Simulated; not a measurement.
# InBi2B (ordered alloy on zincblende lattice): Wannier runs under varied settings

Aim: run 3 Wannier inputs for InBi2B (ordered alloy on zincblende lattice) as typed, and read from each log whether it ends well.

Program: an electronic-structure code. Level of theory: plane waves, PAW; the settings change from run to run, as each input shows. These are calculated values, not measurements.

4 further runs of the same task are left out: 4 that didn't finish.

### Step 1. The structure to begin with

Symmetry: P-4m2, No. 115, tetragonal system. Conventional cell: a = 4.259 Å, b = 4.259 Å, c = 6.417 Å, α = 90.00°, β = 90.00°, γ = 90.00°. Around B (site symmetry -4m2) lie 4 Bi at 2.49 Å. Bi (site symmetry 2mm) is surrounded by 2 B at 2.49 Å. Around In (site symmetry -4m2) lie 4 Bi at 2.87 Å.

As a file:

```cif
data_structure
_symmetry_space_group_name_H-M 'P-4m2'
_symmetry_Int_Tables_number 115
_cell_length_a 4.2591
_cell_length_b 4.2591
_cell_length_c 6.4174
_cell_angle_alpha 90.000
_cell_angle_beta 90.000
_cell_angle_gamma 90.000
_cell_volume 116.41
loop_
_atom_site_label
_atom_site_type_symbol
_atom_site_symmetry_multiplicity
_atom_site_Wyckoff_symbol
_atom_site_fract_x
_atom_site_fract_y
_atom_site_fract_z
_atom_site_occupancy
B1 B 1 a 0.00000 0.00000 0.00000 1
Bi1 Bi 2 g 0.00000 0.50000 0.20127 1
In1 In 1 c 0.50000 0.50000 0.50000 1
```

Cell and atoms come from an earlier r2SCAN relaxation. No run includes spin-orbit coupling, which matters for Bi, In.

### Step 2. Input 1

input.yaml

```yaml
crystal:
  lattice:
    - [4.2590996118, 0.0, 0.0]
    - [0.0, 4.2590996118, 0.0]
    - [0.0, 0.0, 6.417385796]
  atoms:
    - { symbol: B, position: [0.0, 0.0, 0.0] }
    - { symbol: Bi, position: [0.0, 0.5, 0.2012670218] }
    - { symbol: In, position: [0.5, 0.5, 0.5] }
    - { symbol: Bi, position: [0.5, 0.0, 0.7987329782] }
kpoints:
  mp_grid: { grid: [6, 6, 4] }
  band_path:
    path:
      - [[0.0, 0.0, 0.0], [-6.506661777059e-51, 0.5, 0.0], [0.5, 0.5, 0.0], [0.0, 0.0, 0.0], [0.0, 0.0, 0.5], [-6.506661777059e-51, 0.5, 0.5], [0.5, 0.5, 0.5], [0.0, 0.0, 0.5]]
      - [[-6.506661777059e-51, 0.5, 0.0], [-6.506661777059e-51, 0.5, 0.5]]
      - [[0.5, 0.5, 0.0], [0.5, 0.5, 0.5]]
    npoints: 10
hamiltonian:
  xc: r2scan
scf:
  occupations: { method: fermi_dirac, width: 0.02 }
  n_extra_bands: 6
output:
  forces: false
  stress: false
  eigenvalues: true
  wannier:
    kmesh: [4, 4, 4]
    projections: [{ species: B, l: s, shell: 2 }, { species: B, l: p, shell: 2 }]
    minimise: true
    write_hr: true
    conv_tol: 1.0e-08
    max_iter: 3000
```

The run is started by

```console
$ dft run input.yaml --threads 4 --pin off --max-ram 3686MiB --backend cpu --events-out ev --progress --plain --runs-dir out
```

The log of the run, cut to the lines that bear on the results:

```text
Warning: RAYON_NUM_THREADS=4 ignored (pool sized by the plan → 4); use --threads N
scf.n_extra_bands = 6 over 23 filled bands (N_el = 46.0): the run solves 29 bands
[...]
Pseudopotentials: kind: paw
Pseudopotential: B, paw, valence charge 3, recommended cutoff 500 eV (meta_gga), B.paw
Pseudopotential: Bi, paw, valence charge 15, recommended cutoff 500 eV (meta_gga), Bi.paw
Pseudopotential: In, paw, valence charge 13, recommended cutoff 500 eV (meta_gga), In.paw
Functional definition: r2SCAN
[...]
Crystal: 4 atoms, lattice volume = 116.411 Å³
Basis set: ecut = 500 eV, 2927 PW (Γ), exchange–correlation on 128×128×192 points (64 copies of the dense FFT grid, shifted against one another)
Bands: 29, of which v1, the nominal top of the filled ones, is band 23 counted from 1 (22 counted from 0)
Symmetry: 8 space group operations
Space group: P-4m2 (ITA 115), of the structure as read, at distance tolerance 4.9e-5 Å
k-points: 30 of 144 (time reversal used)
[...]
SCF iter   1: F=—  HF=-30588.285680 eV  |F-HF|=—  |Δ(HF+E_count)|=         —  Δρ=7.33e-3  dr2=1.31e-1  dr2_τ=3.08e-2  ethr=1.77e-3  ⟨swp⟩=6.9  Hψ=3918  notcnv=0
[...]
SCF iter   8: F=-30588.287460 eV  HF=-30588.287460 eV  |F-HF|=2.83e-9  |Δ(HF+E_count)|=   1.26e-9  Δρ=1.92e-6  dr2=5.75e-9  dr2_τ=1.60e-10  ethr=2.17e-10  ⟨swp⟩=2.5  Hψ=1699  notcnv=0
[...]
NSCF: frozen V_eff on 93 k-points
NSCF: frozen V_eff on 21 k-points
WARN: eigensolver did not converge in 8 slots of this pass, the one above among them; of largest residual over every band (k=18): 1 band(s) unlocked (lowest unlocked band 28, counted from 0; max residual 7.97e-4 eV among the unlocked bands, 7.97e-4 eV over every band); of lowest unlocked [...]
the Wannier pass solved 21 of the 64 points of its mesh, and has the states at the others by symmetry: states obtained by the crystal's operations at points that were solved too leave a residual of 2.66e-13 eV (read by the count's bands and the next), within 8.33e-6 eV
NSCF: frozen V_eff on 21 k-points
the Wannier pass solved 21 of the 64 points of its mesh, and has the states at the others by symmetry: states obtained by the crystal's operations at points that were solved too leave a residual of 3.42e-13 eV (read by the count's bands and the next), within 8.33e-6 eV
SCF converged after 8 iterations
Free energy (F): -30588.287460 eV
[...]
E sigma→0 (E₀):  -30588.286193 eV
Entropy (-TS):   -0.002532 eV (-0.633 meV/atom)
Fermi energy:    8.436258 eV
[...]
--- Band table (eV; the first three rows and the last of 30) ---
[...]
Wannier search: line search 1 of at most 3000: gauge-dependent spread (as the search counts it) 3.9716410 Å², largest recent change 1.3e-1 Å² and fall left 8.7e-4 Å² against conv_tol 1.0e-8 Å², 0 stops escaped
```

Wall time 17 s (4 threads of Intel Xeon Platinum 8375C at 2.90GHz (Ice Lake), shared host); peak memory 0.7 GiB.

The run ended, but the log doubts its result. The cause: the eigensolver left some bands unconverged. The analysis is set aside.

### Step 3. Input 2

input.yaml, as its differences from that of step 2:

```diff
@@ -19,3 +19,3 @@
 hamiltonian:
-  xc: r2scan
+  xc: pbe
 scf:
@@ -32,3 +32,3 @@
     write_hr: true
-    conv_tol: 1.0e-08
-    max_iter: 3000
+    conv_tol: 0.001
+    max_iter: 1000
```

The run is started by

```console
$ dft run input.yaml --threads 4 --pin off --max-ram 3686MiB --backend cpu --events-out ev --progress --plain --runs-dir out
```

The log of the run, cut to the lines that bear on the results:

```text
Warning: RAYON_NUM_THREADS=4 ignored (pool sized by the plan → 4); use --threads N
scf.n_extra_bands = 6 over 23 filled bands (N_el = 46.0): the run solves 29 bands
[...]
Pseudopotentials: kind: paw
Pseudopotential: B, paw, valence charge 3, recommended cutoff 420 eV (normal), B.paw
Pseudopotential: Bi, paw, valence charge 15, recommended cutoff 420 eV (normal), Bi.paw
Pseudopotential: In, paw, valence charge 13, recommended cutoff 420 eV (normal), In.paw
Functional definition: PBE
[...]
Crystal: 4 atoms, lattice volume = 116.411 Å³
Basis set: ecut = 420 eV, 2261 PW (Γ)
Bands: 29, of which v1, the nominal top of the filled ones, is band 23 counted from 1 (22 counted from 0)
Symmetry: 8 space group operations
Space group: P-4m2 (ITA 115), of the structure as read, at distance tolerance 4.9e-5 Å
k-points: 30 of 144 (time reversal used)
[...]
SCF iter   1: F=—  HF=-30544.472723 eV  |F-HF|=—  |Δ(HF+E_count)|=         —  Δρ=2.98e-3  dr2=3.28e-2  ethr=1.77e-3  ⟨swp⟩=6.6  Hψ=4188  notcnv=0
[...]
WARN: eigensolver did not converge in 7 slots of this pass, the one above among them; of largest residual over every band (k=13): 1 band(s) unlocked (lowest unlocked band 28, counted from 0; max residual 1.02e-2 eV among the unlocked bands, 1.02e-2 eV over every band); of lowest unlocked [...]
the Wannier pass solved 21 of the 64 points of its mesh, and has the states at the others by symmetry: states obtained by the crystal's operations at points that were solved too leave a residual of 2.45e-11 eV (read by the count's bands and the next), within 8.33e-6 eV
NSCF: frozen V_eff on 21 k-points
the Wannier pass solved 21 of the 64 points of its mesh, and has the states at the others by symmetry: states obtained by the crystal's operations at points that were solved too leave a residual of 2.46e-11 eV (read by the count's bands and the next), within 8.33e-6 eV
SCF converged after 6 iterations
Free energy (F): -30544.467402 eV
[...]
E sigma→0 (E₀):  -30544.466053 eV
Entropy (-TS):   -0.002697 eV (-0.674 meV/atom)
Fermi energy:    8.526185 eV
[...]
--- Band table (eV; the first three rows and the last of 30) ---
[...]
Wannier search: line search 1 of at most 1000: gauge-dependent spread (as the search counts it) 3.9642956 Å², largest recent change 1.4e-1 Å² and fall left 9.7e-4 Å² against conv_tol 1.0e-3 Å², 0 stops escaped
```

Run time: 8.2 s. Hardware: 4 threads of Intel Xeon Platinum 8375C at 2.90GHz (Ice Lake), shared host; peak memory 0.51 GiB.

The run ended, but the log doubts its result. The cause: the eigensolver left some bands unconverged. The analysis is set aside.

### Step 4. Input 3

input.yaml, as its differences from that of step 3:

```diff
@@ -22,3 +22,3 @@
   occupations: { method: fermi_dirac, width: 0.02 }
-  n_extra_bands: 6
+  n_extra_bands: 16
 output:
@@ -29,6 +29,13 @@
     kmesh: [4, 4, 4]
-    projections: [{ species: B, l: s, shell: 2 }, { species: B, l: p, shell: 2 }]
+    projections:
+      - { species: B, l: s, shell: 2 }
+      - { species: B, l: p, shell: 2 }
+      - { species: Bi, l: s, shell: 6 }
+      - { species: Bi, l: p, shell: 6 }
+      - { species: In, l: s, shell: 5 }
+      - { species: In, l: p, shell: 5 }
     minimise: true
     write_hr: true
-    conv_tol: 0.001
+    conv_tol: 1.0e-08
     max_iter: 1000
+    disentanglement: { window: [-13.62, 25.98] }
```

The run is started by

```console
$ dft run input.yaml --threads 4 --pin off --max-ram 3686MiB --backend cpu --events-out ev --progress --plain --runs-dir out
```

The log of the run, cut to the lines that bear on the results:

```text
Warning: RAYON_NUM_THREADS=4 ignored (pool sized by the plan → 4); use --threads N
scf.n_extra_bands = 16 over 23 filled bands (N_el = 46.0): the run solves 39 bands
[...]
Pseudopotentials: kind: paw
Pseudopotential: B, paw, valence charge 3, recommended cutoff 420 eV (normal), B.paw
Pseudopotential: Bi, paw, valence charge 15, recommended cutoff 420 eV (normal), Bi.paw
Pseudopotential: In, paw, valence charge 13, recommended cutoff 420 eV (normal), In.paw
Functional definition: PBE
[...]
Crystal: 4 atoms, lattice volume = 116.411 Å³
Basis set: ecut = 420 eV, 2261 PW (Γ)
Bands: 39, of which v1, the nominal top of the filled ones, is band 23 counted from 1 (22 counted from 0)
Symmetry: 8 space group operations
Space group: P-4m2 (ITA 115), of the structure as read, at distance tolerance 4.9e-5 Å
k-points: 30 of 144 (time reversal used)
[...]
SCF iter   1: F=—  HF=-30544.473486 eV  |F-HF|=—  |Δ(HF+E_count)|=         —  Δρ=3.05e-3  dr2=3.43e-2  ethr=1.77e-3  ⟨swp⟩=6.7  Hψ=5859  notcnv=0  defer=143
[...]
SCF iter   6: F=-30544.467402 eV  HF=-30544.467402 eV  |F-HF|=2.09e-9  |Δ(HF+E_count)|=   6.67e-8  Δρ=7.08e-6  dr2=5.40e-8  ethr=2.17e-10  ⟨swp⟩=12.5  Hψ=6538  notcnv=0
[...]
WARN: eigensolver did not converge in 16 slots of this pass, the one above among them; of largest residual over every band (k=11): 2 band(s) unlocked (lowest unlocked band 37, counted from 0; max residual 6.12e-3 eV among the unlocked bands, 6.12e-3 eV over every band); of lowest unlocked [...]
NSCF: frozen V_eff on 21 k-points
the Wannier pass solved 21 of the 64 points of its mesh, and has the states at the others by symmetry: states obtained by the crystal's operations at points that were solved too leave a residual of 2.06e-11 eV (read by the count's bands and the next), within 8.33e-6 eV
NSCF: frozen V_eff on 21 k-points
the Wannier pass solved 21 of the 64 points of its mesh, and has the states at the others by symmetry: states obtained by the crystal's operations at points that were solved too leave a residual of 2.07e-11 eV (read by the count's bands and the next), within 8.33e-6 eV
SCF converged after 6 iterations
Free energy (F): -30544.467402 eV
[...]
E sigma→0 (E₀):  -30544.466053 eV
Entropy (-TS):   -0.002697 eV (-0.674 meV/atom)
Fermi energy:    8.526187 eV
[...]
--- Band table (eV; the first three rows and the last of 30) ---
[...]
Wannier search: line search 1 of at most 1000: gauge-dependent spread (as the search counts it) 10.1609987 Å², largest recent change 3.2e0 Å² and fall left 1.2e-2 Å² against conv_tol 1.0e-8 Å², 0 stops escaped
WARN: <dir> 40 periodic images of 32 elements of H(R) lie 4.88e-4 to 1.95e-3 Å beyond their element's nearest image, near the 9.77e-4 Å window within which an element is shared among its images; whether they share it moves the interpolated H(k) by 3.8e-3 eV (Frobenius norm, root mean [...]
```

Wall time 21 s (4 threads of Intel Xeon Platinum 8375C at 2.90GHz (Ice Lake), shared host); peak memory 0.6 GiB.

The run ended, but the log doubts its result. The cause: the eigensolver left some bands unconverged. The analysis is set aside.

### Step 5. How the runs ended

| input | settings | ended | fault | time |
| --- | --- | --- | --- | --- |
| 1 | r2SCAN, 4 functions, 4×4×4 | ended with warnings | the eigensolver left some bands unconverged | 17 s |
| 2 | PBE, 4 functions, 4×4×4 | ended with warnings | the eigensolver left some bands unconverged | 8.2 s |
| 3 | PBE, 16 functions, 4×4×4, window -13.62 to 25.98 eV | ended with warnings | the eigensolver left some bands unconverged | 21 s |

**Reading.** 3 ended with warnings. No run passed without a fault or warning, so no result is quoted.
